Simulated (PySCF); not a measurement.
**AlI (iodoaluminum): levels of theory compared**

Aim: a comparison of 6 runs (B2PLYP/def2-TZVPPD, CAM-B3LYP/def2-TZVPPD, M06-2X/def2-TZVPPD, PBE/def2-TZVPPD, TPSS/def2-TZVPPD, CCSD(T)/def2-TZVPPD) of AlI (iodoaluminum). 

The results are computed with PySCF 2.14.0.

5 further runs of the same task are left out: 2 that didn't finish, 3 set aside as unsound or not needed. Runs told in other sessions of the task aren't counted.

## Step 1: The system as given

AlI: 2 atoms, total charge 0, spin state singlet. As SMILES, `[Al][I]`. The Al1–I2 distance was set to 5.582 Å, away from the relaxed value.

## Step 2: A single-point energy at B2PLYP/def2-TZVPPD (core potential) (run 1)

input.xyz reads:

```xyz
2
AlI
Al     0.000000     0.000000    -3.044498
I      0.000000     0.000000     2.537102
```

calc.py reads:

```python
from pyscf import gto, dft, mp

mol = gto.Mole()
mol.atom = 'input.xyz'
mol.max_memory = 1860
mol.spin = 0
mol.ecp = {'I': 'def2-svp'}
mol.charge = 0
mol.verbose = 4
mol.basis = 'def2-tzvppd'
mol.build()

mf = dft.RKS(mol, xc='0.53*HF + 0.47*B88, 0.73*LYP')
mf.conv_tol = 1e-10
mf.grids.level = 5
mf.kernel()
if not mf.converged:
    mf = mf.newton().run(mf.mo_coeff, mf.mo_occ)

pt = mp.MP2(mf, frozen=9).run()
etot = mf.e_tot + 0.27 * pt.e_corr
print('PT2 part  %.8f' % (0.27 * pt.e_corr))
print('E = %.10f Eh' % etot)
```

On the command line:

```
$ OMP_NUM_THREADS=1 python calc.py
```

Standard output:

```text
PySCF version 2.14.0

[... 94 lines left out ...]
converged SCF energy = -539.60991044924
[... 1 line left out ...]
******** <class 'pyscf.mp.mp2.RMP2'> ********
nocc = 10, nmo = 98
frozen orbitals 9
E(RMP2) = -540.250481797603  E_corr = -0.640571348362952
E(SCS-RMP2) = -540.192420593497  E_corr = -0.582510144256594
E_corr(same-spin) = -0.214817854360325
E_corr(oppo-spin) = -0.425753494002627
PT2 part  -0.17295426
E = -539.7828647133 Eh
```

It took 17 s on 1 thread of Arm Neoverse V1, shared host; peak memory 0.52 GiB.

## Step 3: The energy at CAM-B3LYP/def2-TZVPPD (core potential) (run 2)

mol.xyz reads:

```xyz
2

Al     0.000000     0.000000    -3.044498
I      0.000000     0.000000     2.537102
```

job.py reads:

```python
from pyscf import gto, dft

system = gto.Mole()
system.atom = 'mol.xyz'
system.verbose = 4
system.max_memory = 1860
system.spin = 0
system.basis = 'def2-tzvppd'
system.ecp = {'I': 'def2-svp'}
system.build()

mf = dft.RKS(system)
mf.xc = 'cam-b3lyp'
mf.conv_tol = 1e-10
mf.grids.level = 5
mf.kernel()
if not mf.converged:
    mf = mf.newton().run(mf.mo_coeff, mf.mo_occ)

e_tot = mf.e_tot
print('E = %.10f Eh' % e_tot)
```

On the command line:

```
$ OMP_NUM_THREADS=1 python job.py
```

Standard output:

```text
PySCF version 2.14.0

[... 94 lines left out ...]
converged SCF energy = -540.065391572314
E = -540.0653915723 Eh
```

It took 31 s on 1 thread of Arm Neoverse V1, shared host; peak memory 0.53 GiB.

Runs 3 to 5 aren't shown in full; the table further down has their settings and results.

## Step 4: A single-point energy at CCSD(T)/def2-TZVPPD (core potential) (run 6)

run.py reads:

```python
from pyscf import gto, cc

system = gto.Mole()
system.atom = '''
Al     0.000000     0.000000    -5.753267
I      0.000000     0.000000     4.794428
'''
system.charge = 0
system.verbose = 4
system.basis = 'def2-tzvppd'
system.unit = 'bohr'
system.max_memory = 1860
system.ecp = {'I': 'def2-svp'}
system.build()

hf = system.RHF()
hf.conv_tol = 1e-10
hf.kernel()
if not hf.converged:
    hf = hf.newton().run(hf.mo_coeff, hf.mo_occ)

mycc = cc.CCSD(hf, frozen=9)
mycc.kernel()
e_t = mycc.ccsd_t()
etot = mycc.e_tot + e_t
print('E(%s) = %.9f' % ('CCSD(T)', etot))
```

On the command line:

```
$ OMP_NUM_THREADS=1 python run.py
```

Standard output:

```text
PySCF version 2.14.0

[... 66 lines left out ...]
converged SCF energy = -538.513206176283
[... 12 lines left out ...]
Init t2, MP2 energy = -539.04640777626  E_corr(MP2) -0.533201599976569
[... 26 lines left out ...]
CCSD converged
[... 2 lines left out ...]
E(CCSD(T)) = -539.045345883
```

Run time: 78 s. Hardware: 1 thread of Arm Neoverse V1, shared host; peak memory 0.74 GiB.

## Step 5: The series

| run | level | frozen core orbitals | integration grid | energy (Eh) | dipole moment (D) of the reference | HOMO energy (eV) | LUMO energy (eV) | wall time |
| --- | --- | --- | --- | --- | --- | --- | --- | --- |
| 1 | B2PLYP/def2-TZVPPD (core potential) | 9 | 5 | -539.782865 | 18.53 | -5.46 | -3.50 | 17 s |
| 2 | CAM-B3LYP/def2-TZVPPD (core potential) | – | 5 | -540.065392 | 18.45 | -5.86 | -3.57 | 31 s |
| 3 | M06-2X/def2-TZVPPD (core potential) | – | 5 | -539.965837 | 18.68 | -5.70 | -3.82 | 37 s |
| 4 | PBE/def2-TZVPPD (core potential) | – | 5 | -539.925686 | 13.02 | -4.60 | -4.51 | 2 min |
| 5 | TPSS/def2-TZVPPD (core potential) | – | 5 | -539.975465 | 13.37 | -4.60 | -4.52 | 1.8 min |
| 6 | CCSD(T)/def2-TZVPPD (core potential) | 9 | – | -539.045346 | 23.14 | -6.30 | -2.45 | 78 s |

## Step 6: Outcome

| quantity | value |
| --- | --- |
| run 6: total energy | -539.04535 Eh |
| run 6: dipole moment (Hartree–Fock density) | 23.14 D |
| run 6: HOMO energy (Hartree–Fock orbitals) | -6.30 eV |
| run 6: LUMO energy (Hartree–Fock orbitals) | -2.45 eV |
| run 6: HOMO–LUMO gap (Hartree–Fock orbitals) | 3.85 eV |
| run 6: correlation energy (9 core orbitals frozen) | -532.1 mEh |
| run 6: (T) correction | -13.82 mEh |
| run 6: T1 diagnostic | 0.045 |

**Reading.** Over runs 1, 2, 3, 4, 5 the dipole moment (its size) runs from 13.02 D (PBE/def2-TZVPPD) to 18.68 D (M06-2X/def2-TZVPPD). Over runs 1, 2, 3, 4, 5 the HOMO–LUMO gap runs from 0.08 eV (PBE/def2-TZVPPD) to 2.29 eV (CAM-B3LYP/def2-TZVPPD). Totals of different functionals can't be ranked against each other. In run 6 the T1 diagnostic is large, so a single reference may not serve. In all runs a closed-shell determinant meets a far-stretched bond; if it breaks into open shells, such a determinant describes it badly, and no broken-symmetry solution was shown. All runs together took 6.5 min, the longest 2 min.
